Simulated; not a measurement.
# Te2Au: a trial structure relaxed

Where does Te2Au go from the start given, fluorite type (Fm-3m, No. 225)?

Program: an electronic-structure code. Level of theory: DFT PBE, scalar-relativistic, plane waves, PAW. These are calculated values, not measurements.

### 1 The structure to begin with

It takes space group Fm-3m (No. 225, cubic). Conventional cell: a = 6.685 Å, b = 6.685 Å, c = 6.685 Å, α = 90.00°, β = 90.00°, γ = 90.00°. Te (site symmetry -43m) is surrounded by 4 Au at 2.89 Å. Au (site symmetry m-3m) is surrounded by 8 Te at 2.89 Å.

As a file:

```
CELL_PARAMETERS angstrom
0.00000 3.34253 3.34253
3.34253 0.00000 3.34253
3.34253 3.34253 0.00000
ATOMIC_POSITIONS crystal
Te 0.25000 0.25000 0.25000
Te 0.75000 0.75000 0.75000
Au 0.00000 0.00000 0.00000
```

This is candidate A: fluorite type (Fm-3m, No. 225).

### 2 Probe: one point at the start (candidate A)

Input file input.yaml:

```yaml
crystal:
  lattice:
    - [0.0, 3.3425298189, 3.3425298189]
    - [3.3425298189, 0.0, 3.3425298189]
    - [3.3425298189, 3.3425298189, 0.0]
  atoms:
    - { symbol: Te, position: [0.25, 0.25, 0.25] }
    - { symbol: Te, position: [0.75, 0.75, 0.75] }
    - { symbol: Au, position: [0.0, 0.0, 0.0] }
basis:
  ecutwfc: 420
kpoints:
  mp_grid: { grid: [6, 6, 6] }
hamiltonian:
  xc: pbe
scf:
  occupations: { method: gaussian, width: 0.1 }
  lower_state_search: "off"
output:
  forces: true
  stress: true
  eigenvalues: true
```

The run is started by

```
> dft run input.yaml --threads 1 --pin off --max-ram 2560MiB --backend cpu --events-out ev --progress --plain --runs-dir out
```

The log of the run, cut to the lines that bear on the results:

```text
Warning: RAYON_NUM_THREADS=1 ignored (pool sized by the plan → 1); use --threads N
[...]
Pseudopotentials: kind: paw
Pseudopotential: Te, paw, valence charge 16, recommended cutoff 420 eV (normal), Te.paw
Pseudopotential: Au, paw, valence charge 19, recommended cutoff 420 eV (normal), Au.paw
Functional definition: PBE
[...]
Crystal: 3 atoms, lattice volume = 74.689 Å³
Basis set: ecut = 420 eV, 1459 PW (Γ), exchange–correlation on 64×64×64 points (8 copies of the dense FFT grid, shifted against one another)
Bands: 31, of which v1, the nominal top of the filled ones, is band 26 counted from 1 (25 counted from 0)
Symmetry: 48 space group operations
Space group: Fm-3m (ITA 225), of the structure as read, at distance tolerance 4.2e-5 Å
[...]
SCF iter   6: F=-27108.006821 eV  HF=-27108.006821 eV  |F-HF|=5.53e-10  |Δ(HF+E_count)|=   9.12e-8  Δρ=2.26e-6  dr2=3.41e-9  ethr=1.96e-10  ⟨swp⟩=7.8  Hψ=2323  notcnv=0
[...]
SCF converged after 6 iterations
Free energy (F): -27108.006821 eV
[...]
E sigma→0 (E₀):  -27108.002924 eV
Entropy (-TS):   -0.007794 eV (-2.598 meV/atom)
Fermi energy:    13.965955 eV
[...]
--- Forces (eV/Å), atoms counted from 1 ---
  atom   1  Te     0.00000000     0.00000000    -0.00000000
  atom   2  Te     0.00000000     0.00000000    -0.00000000
  atom   3  Au    -0.00000000    -0.00000000     0.00000000
[...]
--- Stress (GPa, compression-positive) ---
       13.113959      -0.000000      -0.000000
       -0.000000      13.113959      -0.000000
        0.000000      -0.000000      13.113959
  P = ⅓ Tr σ = 13.1140 GPa (131.140 kbar)
--- Band table (eV; the first three rows and the last of 16) ---
[...]
```

It took 1.1 s on 1 thread of Intel Xeon 6975P-C (Granite Rapids), shared host; peak memory 0.37 GiB.

From the probe: pressure 13.1 GPa, largest force 0.00 eV/Å, gap on this mesh none (metal). Stress or forces are large, so a loose relaxation on a coarse mesh comes first.

### 3 A loose first relaxation (candidate A)

input.yaml: that of step 2 with these lines changed.

```diff
@@ -12,3 +12,3 @@
 kpoints:
-  mp_grid: { grid: [6, 6, 6] }
+  mp_grid: { grid: [4, 4, 4] }
 hamiltonian:
@@ -22 +22,6 @@
   eigenvalues: true
+relax:
+  adjacent_minimum: "off"
+  f_tol: 0.04
+  max_steps: 70
+  cell: { stress_tol: 0.4 }
```

The run is started by

```
> dft run input.yaml --threads 1 --pin off --max-ram 2560MiB --backend cpu --events-out ev --progress --plain --runs-dir out
```

The log of the run:

```text
Warning: RAYON_NUM_THREADS=1 ignored (pool sized by the plan → 1); use --threads N
Engine: dft, x86_64-unknown-linux-gnu
Pseudopotentials: kind: paw
Pseudopotential: Te, paw, valence charge 16, recommended cutoff 420 eV (normal), Te.paw
Pseudopotential: Au, paw, valence charge 19, recommended cutoff 420 eV (normal), Au.paw
Functional definition: PBE
  parameter kappa = 0.804
  parameter beta = 0.06672455060314922
  exchange = pbe_x(kappa = kappa, mu = beta*pi^2/3)
  correlation = pbe_c(beta = beta)
Crystal: 3 atoms, lattice volume = 74.689 Å³
Basis set: ecut = 420 eV, 1459 PW (Γ), exchange–correlation on 64×64×64 points (8 copies of the dense FFT grid, shifted against one another)
Bands: 31, of which v1, the nominal top of the filled ones, is band 26 counted from 1 (25 counted from 0)
Symmetry: 48 space group operations
Space group: Fm-3m (ITA 225), of the structure as read, at distance tolerance 4.2e-5 Å
k-points: 8 of 64
Non-local potential: Te, projectors of the file, l = 0: 2, l = 1: 2, l = 2: 2, l = 3: 2
Non-local potential: Au, projectors of the file, l = 0: 3, l = 1: 2, l = 2: 2, l = 3: 1
PAW form: soft (Blöchl's): semilocal exchange-correlation on the pseudo side does not see the compensation charge
PAW one-centre angular grid: Te, 590 points (default); XC on 64 Gauss nodes
PAW one-centre angular grid: Au, 590 points (default); XC on 64 Gauss nodes
Initial density: superposition of atomic densities (neutral atoms: chi_scale 0, normalization atom), corrected by the library's trained network
Initial wavefunctions: pseudopotential atomic-orbital guess
Functional: x = pbe(κ = 0.804, μ = 0.2195149727645171), c = pbe(β = 0.06672455060314922)
SCF iter   1: F=—  HF=-27108.020200 eV  |F-HF|=—  |Δ(HF+E_count)|=         —  Δρ=3.88e-3  dr2=1.13e-2  ethr=1.77e-3  ⟨swp⟩=6.8  Hψ=1048  notcnv=0
preconditioner: auto → LDOS  [insulator: Δε(μ)=0.439 eV  Ē_g=9.387 eV  σ=0.100 eV  W_gap=0.53  n_scr=14 (ndim 8)  ℏωp=20.6 eV  f_vac=0.043  D(μ)=1.27/eV (n_scr^D=8)  ε∞_Penn≈5.8  β→1.0]
SCF iter   2: F=—  HF=-27108.019726 eV  |F-HF|=—  |Δ(HF+E_count)|=   4.74e-4  Δρ=1.67e-3  dr2=1.67e-3  ethr=2.21e-5  ⟨swp⟩=2.2  Hψ=518  notcnv=0  defer=1
SCF iter   3: F=—  HF=-27108.019198 eV  |F-HF|=—  |Δ(HF+E_count)|=   5.28e-4  Δρ=3.92e-4  dr2=9.63e-5  ethr=3.27e-6  ⟨swp⟩=2.0  Hψ=446  notcnv=0  defer=1
SCF iter   4: F=—  HF=-27108.019150 eV  |F-HF|=—  |Δ(HF+E_count)|=   4.78e-5  Δρ=5.43e-5  dr2=1.90e-6  ethr=1.89e-7  ⟨swp⟩=2.0  Hψ=443  notcnv=0  defer=1
iter 5 did not close the SCF: its close was put off for the readings that it lacked (scf_convergence_deferred on its scf_iter line)
SCF iter   5: F=-27108.019151 eV  HF=-27108.019151 eV  |F-HF|=5.93e-8  |Δ(HF+E_count)|=   4.51e-7  Δρ=8.53e-6  dr2=7.42e-8  ethr=3.72e-9  ⟨swp⟩=2.0  Hψ=441  notcnv=0  defer=1
SCF iter   6: F=-27108.019151 eV  HF=-27108.019151 eV  |F-HF|=1.09e-11  |Δ(HF+E_count)|=   2.11e-8  Δρ=1.55e-6  dr2=9.43e-10  ethr=1.45e-10  ⟨swp⟩=6.4  Hψ=1228  notcnv=0
SCF 1 converged in 6 iterations: F = -27108.019151 eV  dr2 = 9.43e-10
relax step   1: F+E_penalty+E_count = -27108.01915058 eV  Δ(F+E_penalty+E_count) = +0.000e0 eV  max|allowed force component| = 1.156e-18 eV/Å  Δτ_max = 0.0000 Å  P = +13.295 GPa  Ω = 74.689 Å³  (6 SCF iters, dr2 threshold 1.00e-7 eV, accepted)
Crystal: 3 atoms, lattice volume = 86.231 Å³
Basis set: ecut = 420 eV, 1687 PW (Γ), exchange–correlation on 64×64×64 points (8 copies of the dense FFT grid, shifted against one another)
Initial density: handed on by an earlier stage of this run
Initial wavefunctions: those handed on with the density
iter 1 solved again at ethr=5.32e-4 eV; its pass at ethr=3.10e-3 eV (dr2=2.71e-1 eV) is discarded
SCF iter   1: F=—  HF=-27108.507832 eV  |F-HF|=—  |Δ(HF+E_count)|=         —  Δρ=1.18e-2  dr2=2.74e-1  ethr=5.32e-4  ⟨swp⟩=1.0  Hψ=1434  notcnv=0
preconditioner: auto → LDOS  [insulator: Δε(μ)=0.315 eV  Ē_g=8.767 eV  σ=0.100 eV  W_gap=0.57  n_scr=14 (ndim 8)  ℏωp=19.2 eV  f_vac=0.080  D(μ)=1.51/eV (n_scr^D=8)  ε∞_Penn≈5.8  β→1.0]
SCF iter   2: F=—  HF=-27108.437743 eV  |F-HF|=—  |Δ(HF+E_count)|=   7.01e-2  Δρ=3.37e-3  dr2=5.14e-3  ethr=5.32e-4  ⟨swp⟩=2.5  Hψ=361  notcnv=0
SCF iter   3: F=—  HF=-27108.438269 eV  |F-HF|=—  |Δ(HF+E_count)|=   5.26e-4  Δρ=1.27e-3  dr2=1.24e-3  ethr=1.01e-5  ⟨swp⟩=2.0  Hψ=531  notcnv=0  defer=1
SCF iter   4: F=—  HF=-27108.437910 eV  |F-HF|=—  |Δ(HF+E_count)|=   3.59e-4  Δρ=2.83e-4  dr2=7.72e-5  ethr=2.42e-6  ⟨swp⟩=2.0  Hψ=423  notcnv=0  defer=1
SCF iter   5: F=—  HF=-27108.437896 eV  |F-HF|=—  |Δ(HF+E_count)|=   1.45e-5  Δρ=5.74e-5  dr2=2.43e-6  ethr=1.51e-7  ⟨swp⟩=2.0  Hψ=444  notcnv=0  defer=1
SCF iter   6: F=-27108.437895 eV  HF=-27108.437895 eV  |F-HF|=2.00e-10  |Δ(HF+E_count)|=   4.93e-7  Δρ=7.63e-6  dr2=2.81e-8  ethr=5.88e-10  ⟨swp⟩=8.1  Hψ=1111  notcnv=0
SCF 2 converged in 6 iterations: F = -27108.437895 eV  dr2 = 2.81e-8
relax step   2: F+E_penalty+E_count = -27108.43789522 eV  Δ(F+E_penalty+E_count) = -4.187e-1 eV  max|allowed force component| = 3.192e-18 eV/Å  Δτ_max = 0.0000 Å  P = +0.162 GPa  Ω = 86.231 Å³  energy of the carried Pulay correction = -2.770e-3 eV  (6 SCF iters, dr2 threshold 3.00e-7 eV, accepted)
Basis set: ecut = 420 eV, 1687 PW (Γ), exchange–correlation on 72×72×72 points (8 copies of the dense FFT grid, shifted against one another)
Initial wavefunctions: pseudopotential atomic-orbital guess (no wavefunctions were taken with the density)
iter 1 solved again at ethr=7.41e-8 eV; its pass at ethr=3.10e-3 eV (dr2=3.78e-5 eV) is discarded
SCF iter   1: F=—  HF=-27108.431240 eV  |F-HF|=—  |Δ(HF+E_count)|=         —  Δρ=8.27e-4  dr2=1.86e-5  ethr=7.41e-8  ⟨swp⟩=4.0  Hψ=1684  notcnv=0
preconditioner: auto → LDOS  [insulator: Δε(μ)=0.477 eV  Ē_g=8.623 eV  σ=0.100 eV  W_gap=0.55  n_scr=14 (ndim 8)  ℏωp=19.2 eV  f_vac=0.073  D(μ)=1.41/eV (n_scr^D=8)  ε∞_Penn≈5.9  β→1.0]
SCF iter   2: F=—  HF=-27108.439983 eV  |F-HF|=—  |Δ(HF+E_count)|=   8.74e-3  Δρ=4.77e-5  dr2=2.44e-6  ethr=3.65e-8  ⟨swp⟩=2.0  Hψ=454  notcnv=0
SCF iter   3: F=—  HF=-27108.439959 eV  |F-HF|=—  |Δ(HF+E_count)|=   2.43e-5  Δρ=1.61e-5  dr2=2.92e-7  ethr=4.78e-9  ⟨swp⟩=2.0  Hψ=419  notcnv=0
SCF iter   4: F=—  HF=-27108.439960 eV  |F-HF|=—  |Δ(HF+E_count)|=   1.66e-6  Δρ=7.70e-6  dr2=3.98e-8  ethr=5.73e-10  ⟨swp⟩=2.1  Hψ=432  notcnv=0
SCF iter   5: F=-27108.439960 eV  HF=-27108.439960 eV  |F-HF|=1.49e-9  |Δ(HF+E_count)|=   1.55e-8  Δρ=7.69e-7  dr2=2.86e-10  ethr=3.76e-12  ⟨swp⟩=4.5  Hψ=1245  notcnv=0
SCF 3 converged in 5 iterations: F = -27108.439960 eV  dr2 = 2.86e-10
relax step   3: F+E_penalty+E_count = -27108.43996016 eV  Δ(F+E_penalty+E_count) = -2.065e-3 eV  max|allowed force component| = 6.168e-18 eV/Å  Δτ_max = 0.0000 Å  P = +0.150 GPa  Ω = 86.231 Å³  stress off target by 1.50e-1 GPa  SCF on the basis re-selected at this cell (its energy is not comparable with the rows above)  (5 SCF iters)
basis re-selected at this cell: Δ(F+E_penalty+E_count) = -2.065e-3 eV, ΔP = -0.012 GPa vs the last step (what re-selecting the basis moved, of the pressure what is left beyond the Pulay correction that the steps carried, after the strain that the cell walked since its last selection, with what the two solves' SCF thresholds leave and, on support functions, any second-order correction that the steps lacked; it is no measure of the basis error at this ecutwfc). The dense FFT grid was sized anew with the basis: this SCF ran on 36×36×36 points, the steps before it on 32×32×32, so part of this shift can come from that change (see relax.cell in the input reference). This SCF's stress stands 1.50e-1 GPa from its target on what of the cell is left free (relax.cell.stress_tol is 4.00e-1 GPa) and its largest allowed force component is 6.17e-18 eV/Å (relax.f_tol is 4.00e-2 eV/Å): within both
SCF converged after 5 iterations
Free energy (F): -27108.439960 eV
Harris-Foulkes:  -27108.439960 eV  (|F-HF|=1.49e-9)
Internal energy: -27108.432925 eV  (E = F + TS)
E sigma→0 (E₀):  -27108.436443 eV
Entropy (-TS):   -0.007035 eV (-2.345 meV/atom)
Fermi energy:    10.924306 eV
--- Per-component energies (eV) ---
  E_band       = -850.756123
  E_kinetic    = 963.792183
  E_local      = -5007.332524  (includes V_loc(G=0)·N_el)
  E_nonlocal   = -546.550670
  E_hartree    = 2670.453039
  E_xc         = -475.212569
  E_vxc        = -481.475160  (∫ρ·V_xc dr)
  E_paw        = -19030.489063  (= ΣΔE_a)
  E_vpaw       = -1120.096794  (= ΣTr[D̂ρ^β])
  E_aug_tail   = 0.001120  (compensation charges beyond the density's cutoff)
  E_ewald      = -5683.094441
  E_smearing   = -0.007035  (= −TS)
  E_closure    = -0.000000  (closes the sum)
  Σ components = -27108.439960   (vs F -27108.439960, Δ=0.00e0)
--- Forces (eV/Å), atoms counted from 1 ---
  atom   1  Te    -0.00000000     0.00000000    -0.00000000
  atom   2  Te     0.00000000     0.00000000     0.00000000
  atom   3  Au    -0.00000000     0.00000000    -0.00000000
  max |Σ_I F_I| component: 6.04e-18 eV/Å
--- Stress (GPa, compression-positive) ---
        0.150157      -0.000000      -0.000000
       -0.000000       0.150157      -0.000000
       -0.000000      -0.000000       0.150157
  P = ⅓ Tr σ = 0.1502 GPa (1.502 kbar)
--- Band table (eV; the first three rows and the last of 8) ---
  k-point 0: bands = ["-94.4584", "-45.9170", "-45.9170", "-45.9170", "-26.3260", "-26.3260", "-26.3161", "-26.3161", "-26.3161", "-26.3065", "-26.3065", "-26.3065", "-26.2947", "-26.2947", "-2.0211", "1.4452", "5.5069", "5.5069", "5.5069", "6.9249", "6.9249", "10.1660", "10.1660", "10.1660", "10.6163", "10.6163", "10.6163", "11.3921", "13.8995", "13.8995", "13.8995"]
  k-point 1: bands = ["-94.4584", "-45.9170", "-45.9170", "-45.9170", "-26.3214", "-26.3214", "-26.3149", "-26.3147", "-26.3147", "-26.3079", "-26.3079", "-26.3078", "-26.2993", "-26.2993", "-1.5950", "0.7360", "5.7143", "5.7143", "6.4850", "6.8701", "6.8701", "7.6685", "9.2447", "9.2447", "9.7611", "10.6379", "10.6379", "13.0646", "15.0560", "15.0560", "16.1637"]
  k-point 2: bands = ["-94.4584", "-45.9171", "-45.9170", "-45.9170", "-26.3117", "-26.3113", "-26.3113", "-26.3112", "-26.3112", "-26.3111", "-26.3103", "-26.3103", "-26.3103", "-26.3103", "-0.6318", "-0.3828", "5.9267", "5.9267", "6.2705", "6.9593", "6.9593", "8.0017", "8.4160", "8.4160", "8.6349", "10.5585", "10.5585", "14.1653", "16.8704", "16.8704", "17.0367"]
  k-point 7: bands = ["-94.4584", "-45.9171", "-45.9171", "-45.9170", "-26.3190", "-26.3190", "-26.3144", "-26.3139", "-26.3112", "-26.3112", "-26.3088", "-26.3084", "-26.3017", "-26.3017", "-0.3099", "-0.3099", "4.7466", "5.6113", "6.5779", "6.6107", "6.6107", "7.0334", "7.6466", "9.4865", "9.4865", "12.1568", "12.6462", "12.9739", "15.2812", "17.7452", "17.7452"]
--- Relaxed structure (2 steps of the walk, 2 accepted, 1 SCFs on fresh bases) ---
  F+E_penalty+E_count = -27108.43996016 eV   max|allowed force component| = 6.168e-18 eV/Å   (the final SCF, on the basis selected at the relaxed cell)
  cell:  # Å, volume = 86.2312 Å³
    - [1.630519050526589e-33, 3.506534100023799, 3.506534100023799]
    - [3.506534100023799, -2.0381488131582358e-34, 3.506534100023799]
    - [3.506534100023799, 3.506534100023799, 1.019074406579118e-34]
  atoms:
    - { symbol: Te, position: [0.24999999999999997, 0.24999999999999997, 0.24999999999999997] }
    - { symbol: Te, position: [0.7499999999999999, 0.7499999999999999, 0.7499999999999999] }
    - { symbol: Au, position: [-5.121682740612302e-34, 5.697872048931186e-34, 3.90528308971688e-34] }
```

It took 2.4 s on 1 thread of Intel Xeon 6975P-C (Granite Rapids), shared host; peak memory 0.39 GiB.

The steps of the relaxation:

| step | E - E(step 1) (eV/cell) | largest force component (eV/Å) | pressure (GPa) | volume (Å³) |
| --- | --- | --- | --- | --- |
| 1 | 0.0000 | 0.0000 | 13.29 | 74.69 |
| 2 | -0.4187 | 0.0000 | 0.16 | 86.23 |
| 3 | -0.4208 | 0.0000 | 0.15 | 86.23 |

Step 1 is the start. Step 3 repeats the geometry before it on a plane-wave basis chosen anew for that cell, so its energy need not be comparable with the rows above.

Lengths and angles in the start's conventional setting:

|  | before | after | change |
| --- | --- | --- | --- |
| a (Å) | 6.685 | 7.013 | +4.9 % |
| b (Å) | 6.685 | 7.013 | +4.9 % |
| c (Å) | 6.685 | 7.013 | +4.9 % |
| volume (Å³/atom) | 24.90 | 28.74 | +15.5 % |
| shortest distance (Å) | 2.895 | 3.037 | +4.9 % |
| space group (0.01 Å) | Fm-3m | Fm-3m | same |

Forces and stress were held to the start's 48 operations: a distortion of lower symmetry was not tested.

[end of part 1 of 3]
